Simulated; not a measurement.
CH₅AlClFSi, SMILES F[SiH2][CH]([AlH2])Cl: vertical energies of changing the electron count, run with the program's Python interface.

The script, `ip_ch5alclfsi.py`:
```python
# -*- coding: utf-8 -*-
"""Vertical ionisation energy and electron affinity of CH5AlClFSi."""

import dft as az
from ase import Atoms

BASIS = "def2-SVPD"
XC = "r2scan"


def energy_of(molecule, charge=0, unpaired=0):
    calc = molecule.calculation().basis(gaussian=BASIS).functional(XC)
    if charge:
        calc = calc.charge(charge)
    if unpaired:
        calc = calc.spin("collinear", total=unpaired)
    report = calc.run().report
    if report["published_state_doubts"]:
        print("  doubts:", report["published_state_doubts"])
    return report["free_energy_ev"]

atoms = Atoms(["F", "Si", "C", "Al", "Cl", "H", "H", "H", "H", "H"], positions=[
    (-1.8233, -1.9287, -1.0564),
    (-1.1929, -0.3869, -0.7107),
    (0.3124, -0.6272, 0.3122),
    (1.2092, 1.1544, 0.7694),
    (1.5326, -1.599, -0.602),
    (-2.1619, 0.4427, 0.0365),
    (-0.8092, 0.3063, -1.9567),
    (0.1162, -1.1427, 1.2558),
    (0.2774, 2.232, 1.6268),
    (2.6224, 1.498, 0.3281),
])
mol = az.Crystal.molecule_from_ase(atoms)

# delta-SCF style differences, no relaxation
parent = energy_of(mol, 0, 0)
cation = energy_of(mol, 1, 1)
print(f"E(N)   = {parent:.5f} eV")
print(f"E(N-1) = {cation:.5f} eV  (1 unpaired)")
print(f"vertical ionisation energy {cation - parent:.3f} eV")
anion = energy_of(mol, -1, 1)
print(f"E(N+1) = {anion:.5f} eV  (1 unpaired)")
print(f"vertical electron affinity {parent - anion:.3f} eV" + ("" if anion < parent else " (unbound in this basis)"))
print(f"fundamental gap IP - EA = {cation + anion - 2 * parent:.3f} eV")
```

What does it cost to change the electron count at this fixed geometry?

At this unrelaxed geometry removing an electron costs 9.52 eV and adding one releases 0.81 eV.

The run itself:

```console
$ python ip_ch5alclfsi.py
E(N)   = -30818.44233 eV
E(N-1) = -30808.92212 eV  (1 unpaired)
vertical ionisation energy 9.520 eV
E(N+1) = -30819.25065 eV  (1 unpaired)
vertical electron affinity 0.808 eV
fundamental gap IP - EA = 8.712 eV
```

Caveats:
- Total energies depend on the basis set; only differences at equal settings carry meaning.
- The geometry is a force-field or estimated start, not a minimum of this method, and the basis set is short of its limit. All parts are taken at fixed geometry, without zero-point energy. At an unrelaxed start these energies can be a whole eV from those at the minimum, and a small affinity can change sign.
- It ran for 98 s on 1 thread of Arm Neoverse V1, on a shared host, peak memory 0.45 GiB.
